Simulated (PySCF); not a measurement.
# CsI (CsI): the cost of one run

Programs: PySCF 2.14.0, with routines of our own; each step states its level. All values are computed. Atoms count from 0.

## 1. The system as given

2 atoms, charge 0, multiplicity 1; geometry from: GFN2-xTB.

## 2. Relaxing the molecule at PBE0-D3(BJ)/def2-SVP

The job: settings as JSON, then the geometry in Å.

```
{"job": {"xc": "PBE0", "basis": "def2-SVP", "d3": "d3bj", "grid": 1, "maxiter": 30, "shake": 0.01, "kind": "geom"}, "charge": 0, "multiplicity": 1}
I      1.692290    -0.028290     0.001150
Cs    -1.674810    -0.000520    -0.013280
```

Launch:

```
OMP_NUM_THREADS=1 python heavy_run.py task.json out
```

The driver reads the jobs from task.json and runs them one after another.

Q: Estimate the wall time and peak memory of this first job on 1 thread of Intel Xeon 6975P-C, shared host.

About 5.6 s, with a peak of 0.27 GiB.
